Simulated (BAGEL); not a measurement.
# GeSiH5F (SMILES F[SiH2][GeH3]) at HF/3-21G (density fitting with qzvpp-jkfit)

What is the energy change on altering one bond length of GeSiH5F at HF/3-21G (density fitting with qzvpp-jkfit)? 

The calculation is run with BAGEL 1.2.2.

2 further runs of the same task are left out: 2 that didn't finish. Runs told in other sessions of the task aren't counted.

### 1 Starting point

The species is GeSiH5F (8 atoms), meant as a singlet with charge 0. As SMILES, `F[SiH2][GeH3]`. The coordinates come from a PBE0-D4/def2-TZVP relaxation.

Bond lengths: F1–Si2 1.606 Å, Si2–Ge3 2.380 Å, Si2–H4 1.485 Å, Si2–H5 1.486 Å, Ge3–H6 1.536 Å, Ge3–H7 1.539 Å, Ge3–H8 1.536 Å. Some angles: F1–Si2–Ge3 109.6°, F1–Si2–H4 107.7°, F1–Si2–H5 107.7°, Ge3–Si2–H4 111.2°, Ge3–Si2–H5 111.2°, Si2–Ge3–H6 110.9°, Si2–Ge3–H7 108.9°, Si2–Ge3–H8 110.9°, H4–Si2–H5 109.2°, H6–Ge3–H7 108.5°.

### 2 The energy at HF/3-21G (density fitting with qzvpp-jkfit)

Contents of input.json:

```json
{ "bagel" : [

{
  "title" : "molecule",
  "basis" : "3-21g",
  "df_basis" : "qzvpp-jkfit",
  "angstrom" : true,
  "geometry" : [
    { "atom" : "F", "xyz" : [      -1.938100,       1.112400,      -0.414200 ] },
    { "atom" : "Si", "xyz" : [      -0.486300,       0.615800,      -0.887500 ] },
    { "atom" : "Ge", "xyz" : [       0.536200,      -0.636700,       0.858900 ] },
    { "atom" : "H", "xyz" : [      -0.666700,      -0.210900,      -2.108300 ] },
    { "atom" : "H", "xyz" : [       0.315100,       1.819700,      -1.226800 ] },
    { "atom" : "H", "xyz" : [       0.716700,       0.223700,       2.118800 ] },
    { "atom" : "H", "xyz" : [       1.922000,      -1.110700,       0.387600 ] },
    { "atom" : "H", "xyz" : [      -0.306700,      -1.870500,       1.215900 ] }
  ]
},

{
  "title" : "hf"
},

{
  "title" : "print",
  "file" : "orbitals.molden",
  "orbitals" : true
}

]}
```

On the command line:

```bash
BAGEL_NUM_THREADS=1 BAGEL input.json > input.out
```

Standard output:

```text
* using 1 threads per process

  ===============================================================
  ===============================================================

  *** Geometry ***

  { "atom" : "F", "xyz" : [     -3.662478,      2.102131,     -0.782725 ] },
  { "atom" : "Si", "xyz" : [     -0.918974,      1.163693,     -1.677132 ] },
  { "atom" : "Ge", "xyz" : [      1.013271,     -1.203189,      1.623086 ] },
  { "atom" : "H", "xyz" : [     -1.259880,     -0.398543,     -3.984110 ] },
  { "atom" : "H", "xyz" : [      0.595453,      3.438735,     -2.318316 ] },
  { "atom" : "H", "xyz" : [      1.354367,      0.422732,      4.003952 ] },
  { "atom" : "H", "xyz" : [      3.632054,     -2.098919,      0.732458 ] },
  { "atom" : "H", "xyz" : [     -0.579579,     -3.534733,      2.297718 ] },

  Number of auxiliary basis functions:      561

  Since a DF basis is specified, we compute 2- and 3-index integrals:
    o Being stored without compression. Storage requirement is 0.013 GB

  Number of basis functions:       54
  Number of electrons      :       60

    * METHOD: MOLECULE                             0.25

  *** RHF ***

  === Nuclear Repulsion ===
   256.9068552721

      * DIIS with orbital gradients will be used.

  === RHF iteration (3-21g) ===
      0      -2454.46209717          0.01811451           0.06
      1      -2454.53360393          0.01077102           0.06
      2      -2454.55797944          0.00092041           0.06
      3      -2454.55844436          0.00010492           0.06
      4      -2454.55845244          0.00003469           0.06
      5      -2454.55845334          0.00000745           0.06
      6      -2454.55845338          0.00000113           0.06
      7      -2454.55845338          0.00000026           0.06
      8      -2454.55845338          0.00000011           0.06
      9      -2454.55845338          0.00000003           0.06
     10      -2454.55845338          0.00000001           0.06
    * SCF iteration converged.

    * Permanent dipole moment:
           (   -0.640821,     0.252966,     0.131512) a.u.

    * METHOD: HF                                   0.85

    * METHOD: PRINT                                0.01

  ===============================================================
```

It took 1.2 s on 1 thread of Arm Neoverse V1, shared host; peak memory 0.1 GiB.

### 3 The distorted shape at the same level

Contents of calc.json:

```json
{ "bagel" : [

{
  "title" : "molecule",
  "basis" : "3-21g",
  "df_basis" : "qzvpp-jkfit",
  "angstrom" : true,
  "geometry" : [
    { "atom" : "F", "xyz" : [      -1.847895,       1.525773,       0.196235 ] },
    { "atom" : "Si", "xyz" : [      -0.396095,       1.029173,      -0.277065 ] },
    { "atom" : "Ge", "xyz" : [       0.626405,      -0.223327,       1.469335 ] },
    { "atom" : "H", "xyz" : [      -0.666700,      -0.210900,      -2.108300 ] },
    { "atom" : "H", "xyz" : [       0.405305,       2.233073,      -0.616365 ] },
    { "atom" : "H", "xyz" : [       0.806905,       0.637073,       2.729235 ] },
    { "atom" : "H", "xyz" : [       2.012205,      -0.697327,       0.998035 ] },
    { "atom" : "H", "xyz" : [      -0.216495,      -1.457127,       1.826335 ] }
  ]
},

{ "title" : "hf" },

{ "title" : "print", "file" : "orbitals.molden", "orbitals" : true }

]}
```

On the command line:

```bash
BAGEL_NUM_THREADS=1 BAGEL calc.json > calc.out
```

Standard output:

```text
* using 1 threads per process

  ===============================================================
  ===============================================================

  *** Geometry ***

  { "atom" : "F", "xyz" : [     -3.492015,      2.883293,      0.370830 ] },
  { "atom" : "Si", "xyz" : [     -0.748511,      1.944855,     -0.523577 ] },
  { "atom" : "Ge", "xyz" : [      1.183734,     -0.422027,      2.776641 ] },
  { "atom" : "H", "xyz" : [     -1.259880,     -0.398543,     -3.984110 ] },
  { "atom" : "H", "xyz" : [      0.765915,      4.219896,     -1.164761 ] },
  { "atom" : "H", "xyz" : [      1.524829,      1.203893,      5.157507 ] },
  { "atom" : "H", "xyz" : [      3.802516,     -1.317757,      1.886013 ] },
  { "atom" : "H", "xyz" : [     -0.409116,     -2.753571,      3.451273 ] },

  Number of auxiliary basis functions:      561

  Since a DF basis is specified, we compute 2- and 3-index integrals:
    o Being stored without compression. Storage requirement is 0.013 GB

  Number of basis functions:       54
  Number of electrons      :       60

    * METHOD: MOLECULE                             0.27

  *** RHF ***

  === Nuclear Repulsion ===
   253.9837686203

      * DIIS with orbital gradients will be used.

  === RHF iteration (3-21g) ===
      0      -2454.37735900          0.01844131           0.07
      1      -2454.45318442          0.01108367           0.06
      2      -2454.47901094          0.00104520           0.06
      3      -2454.47963149          0.00018742           0.06
      4      -2454.47965877          0.00006203           0.06
      5      -2454.47966189          0.00001156           0.06
      6      -2454.47966199          0.00000231           0.06
      7      -2454.47966199          0.00000053           0.06
      8      -2454.47966199          0.00000020           0.06
      9      -2454.47966199          0.00000006           0.06
     10      -2454.47966199          0.00000001           0.06
     11      -2454.47966199          0.00000000           0.06
    * SCF iteration converged.

    * Permanent dipole moment:
           (   -0.750152,     0.063855,    -0.351627) a.u.

    * METHOD: HF                                   0.95

    * METHOD: PRINT                                0.01

  ===============================================================
```

Run time: 1.4 s. Hardware: 1 thread of Arm Neoverse V1, shared host; peak memory 0.1 GiB.

### 4 What came out

Level: HF/3-21G (density fitting with qzvpp-jkfit).

| quantity | value |
| --- | --- |
| first shape: total energy | -2454.55845 Eh |
| first shape: dipole moment | 1.78 D |
| first shape: HOMO energy | -11.01 eV |
| first shape: LUMO energy | 3.15 eV |
| first shape: HOMO–LUMO gap | 14.17 eV |
| distorted shape: total energy | -2454.47966 Eh |
| distorted shape: dipole moment | 2.11 D |
| distorted shape: HOMO energy | -10.14 eV |
| distorted shape: LUMO energy | 1.83 eV |
| distorted shape: HOMO–LUMO gap | 11.97 eV |
| energy change with the Si2–H4 bond stretched from 1.485 to 2.228 Å | 2.144 eV |

**Reading.** With the Si2–H4 bond stretched from 1.485 to 2.228 Å the energy rises by 2.14 eV (207 kJ/mol). The first shape isn't relaxed at this level, so the change isn't measured from a minimum.
